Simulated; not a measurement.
# TlO2: one candidate structure, part 2 of 2

Where does TlO2 go from the start given, Cu2Sb type (P4/nmm, No. 129)?

DFT r2SCAN, scalar-relativistic, plane waves, PAW. Earlier steps stand in the parts before.

**5. Full relaxation**

File input.yaml:

```yaml
crystal:
  lattice:
    - [3.278822549, 0.0, 0.0]
    - [0.0, 3.278822549, 0.0]
    - [0.0, 0.0, 6.5270130507]
  atoms:
    - { symbol: Tl, position: [0.0, 0.5, 0.7202087484] }
    - { symbol: Tl, position: [0.5, 0.0, 0.2797912516] }
    - { symbol: O, position: [0.0, 0.0, 0.0] }
    - { symbol: O, position: [0.5, 0.5, 0.0] }
    - { symbol: O, position: [0.0, 0.5, 0.369766351] }
    - { symbol: O, position: [0.5, 0.0, 0.630233649] }
basis:
  ecutwfc: 500
kpoints:
  mp_grid: { grid: [12, 12, 6] }
hamiltonian:
  xc: r2scan
scf:
  occupations: { method: gaussian, width: 0.1 }
output:
  forces: true
  stress: true
  eigenvalues: true
relax:
  adjacent_minimum: "off"
  f_tol: 0.01
  max_steps: 80
  cell: { stress_tol: 0.05 }
```

Command:

```bash
dft run input.yaml --threads 1 --pin off --max-ram 2560MiB --backend cpu --events-out ev --progress --plain --runs-dir out
```

Log, shortened:

```text
Warning: RAYON_NUM_THREADS=1 ignored (pool sized by the plan → 1); use --threads N
[...]
Pseudopotentials: kind: paw
Pseudopotential: Tl, paw, valence charge 13, recommended cutoff 500 eV (meta_gga), Tl.paw
Pseudopotential: O, paw, valence charge 6, recommended cutoff 500 eV (meta_gga), O.paw
Functional definition: r2SCAN
[...]
Crystal: 6 atoms, lattice volume = 70.170 Å³
Basis set: ecut = 500 eV, 1779 PW (Γ), exchange–correlation on 96×96×192 points (64 copies of the dense FFT grid, shifted against one another)
Bands: 31, of which v1, the nominal top of the filled ones, is band 25 counted from 1 (24 counted from 0)
Symmetry: 16 space group operations
Space group: P4/nmm (ITA 129), of the structure as read, at distance tolerance 4.1e-5 Å
k-points: 112 of 864
[...]
  P = ⅓ Tr σ = -0.0087 GPa (-0.087 kbar)
--- Band table (eV; the first three rows and the last of 112) ---
[...]
--- Relaxed structure (4 steps of the walk, 3 accepted, 1 SCFs on fresh bases) ---
  F+E_penalty+E_count = -25181.61291622 eV   max|allowed force component| = 3.747e-3 eV/Å   (the final SCF, on the basis selected at the relaxed cell)
  cell:  # Å, volume = 70.1695 Å³
    - [3.2801705999977506, -1.1482493979585868e-34, -2.6792485952367026e-34]
    - [-1.1482493979585868e-34, 3.2801705999977506, -1.1482493979585868e-34]
    - [-5.3334665984022426e-34, -2.285771399315247e-34, 6.521616945408151]
  atoms:
    - { symbol: Tl, position: [-1.0487645355050465e-35, 0.5, 0.720080843853889] }
    - { symbol: Tl, position: [0.5, -1.529647453790423e-37, 0.27991915614611124] }
    - { symbol: O, position: [-3.1711503776392404e-35, 3.059294907580817e-37, -3.460625110546151e-22] }
    - { symbol: O, position: [0.5, 0.5, -3.4606251105460865e-22] }
    - { symbol: O, position: [5.65109131209694e-35, 0.5, 0.3697002512306024] }
    - { symbol: O, position: [0.5, -1.5296474537903696e-37, 0.6302997487693976] }
```

Run time: 2.1 min. Hardware: 1 thread of Arm Neoverse V2, shared host; peak memory 0.61 GiB.

The steps of the relaxation:

| step | energy from step 1 (eV/cell) | largest force component (eV/Å) | pressure (GPa) | volume (Å³) |
| --- | --- | --- | --- | --- |
| 1 | 0.0000 | 0.0122 | -0.02 | 70.17 |
| 2 | 0.0000 | 0.0188 | 0.01 | 70.16 |
| 3 | 0.0000 | 0.0005 | 0.00 | 70.16 |
| 4 | 0.0000 | 0.0038 | -0.01 | 70.17 |
| 5 | 0.0000 | 0.0037 | -0.01 | 70.17 |

Step 1 is the start. Step 5 repeats the geometry before it on a plane-wave basis chosen anew for that cell, so its energy need not be comparable with the rows above. Step 2 was tried and not accepted.

|  | before | after | change |
| --- | --- | --- | --- |
| a (Å) | 3.279 | 3.280 | 0.0 % |
| b (Å) | 3.279 | 3.280 | 0.0 % |
| c (Å) | 6.527 | 6.522 | -0.1 % |
| volume (Å³/atom) | 11.69 | 11.69 | 0.0 % |
| shortest distance (Å) | 2.287 | 2.285 | -0.1 % |
| space group (0.01 Å) | P4/nmm | P4/nmm | same |

The run keeps the 16 symmetry operations of the start, so it could not have lowered the symmetry.

**6. Changed: occupations.width 0.05**

File input.yaml:

```yaml
crystal:
  lattice:
    - [3.2801706, 0.0, 0.0]
    - [0.0, 3.2801706, 0.0]
    - [0.0, 0.0, 6.5216169454]
  atoms:
    - { symbol: Tl, position: [0.0, 0.5, 0.7200808439] }
    - { symbol: Tl, position: [0.5, 0.0, 0.2799191561] }
    - { symbol: O, position: [0.0, 0.0, 0.0] }
    - { symbol: O, position: [0.5, 0.5, 0.0] }
    - { symbol: O, position: [0.0, 0.5, 0.3697002512] }
    - { symbol: O, position: [0.5, 0.0, 0.6302997488] }
basis:
  ecutwfc: 500
kpoints:
  mp_grid: { grid: [12, 12, 6] }
hamiltonian:
  xc: r2scan
scf:
  occupations: { method: gaussian, width: 0.05 }
output:
  forces: true
  eigenvalues: true
  stress: true
```

Command:

```bash
dft run input.yaml --threads 1 --pin off --max-ram 2560MiB --backend cpu --events-out ev --progress --plain --runs-dir out
```

Log, shortened:

```text
Warning: RAYON_NUM_THREADS=1 ignored (pool sized by the plan → 1); use --threads N
[...]
[... 4 set-up lines as earlier in the session ...]
[...]
Crystal: 6 atoms, lattice volume = 70.169 Å³
Basis set: ecut = 500 eV, 1779 PW (Γ), exchange–correlation on 96×96×192 points (64 copies of the dense FFT grid, shifted against one another)
Bands: 31, of which v1, the nominal top of the filled ones, is band 25 counted from 1 (24 counted from 0)
[... 2 set-up lines as earlier in the session ...]
k-points: 112 of 864
[...]
SCF iter   1: F=—  HF=-25181.630455 eV  |F-HF|=—  |Δ(HF+E_count)|=         —  Δρ=2.27e-2  dr2=5.22e-1  dr2_τ=2.04e-1  ethr=1.77e-3  ⟨swp⟩=5.9  Hψ=14441  notcnv=0
[...]
SCF iter   9: F=-25181.609588 eV  HF=-25181.609588 eV  |F-HF|=1.09e-8  |Δ(HF+E_count)|=   1.42e-7  Δρ=8.43e-6  dr2=5.51e-8  dr2_τ=3.36e-9  ethr=2.00e-10  ⟨swp⟩=8.9  Hψ=16056  notcnv=0
[...]
SCF converged after 9 iterations
Free energy (F): -25181.609588 eV
[...]
E sigma→0 (E₀):  -25181.608461 eV
Entropy (-TS):   -0.002255 eV (-0.376 meV/atom)
Fermi energy:    10.051179 eV
[...]
--- Forces (eV/Å), atoms counted from 1 ---
  atom   1  Tl     0.00000000     0.00000000     0.00609801
  atom   2  Tl    -0.00000000     0.00000000    -0.00609801
  atom   3  O      0.00000000     0.00000000    -0.00000000
  atom   4  O     -0.00000000     0.00000000     0.00000000
  atom   5  O      0.00000000     0.00000000     0.00414608
  atom   6  O     -0.00000000     0.00000000    -0.00414608
[...]
--- Stress (GPa, compression-positive) ---
       -0.013163      -0.000000       0.000000
       -0.000000      -0.013163       0.000000
        0.000000       0.000000      -0.078739
  P = ⅓ Tr σ = -0.0350 GPa (-0.350 kbar)
--- Band table (eV; the first three rows and the last of 112) ---
[...]
```

It took 27 s on 1 thread of Arm Neoverse V2, shared host; peak memory 0.59 GiB.

| run | ending | energy change | pressure (GPa) | gap (eV) | force (eV/Å) | cycles | time |
| --- | --- | --- | --- | --- | --- | --- | --- |
| step 5 | converged | 0 | 0.0 | 0.00 | 0.00 | - | 2.1 min |
| variant | converged | 0.0 meV/atom (σ→0) | 0.0 | 0.00 | 0.01 | 9 | 27 s |

Changing the smearing hardly moves the energy: 0.0 meV/atom.

**7. Results**

The summary covers parts 1 to 2. Changes of volume or cell count from the first structure of part 1.

Formation energies count from the elements, computed with the same settings in runs not shown here.

| quantity | value |
| --- | --- |
| cell | a = 3.280 Å, b = 3.280 Å, c = 6.522 Å, α = 90.00°, β = 90.00°, γ = 90.00° |
| space group | P4/nmm (No. 129) |
| volume | 11.69 Å³/atom |
| gap on the mesh | none (metal) |
| formation energy from the elements | -0.084 eV/atom |

In words: The space group stayed P4/nmm, and from the first guess the volume went from 13.62 to 11.69 Å³/atom. With -0.08 eV/atom it lies under the elements, which doesn't yet make it stable against other compounds of them. The runs treat Tl without spin-orbit coupling.
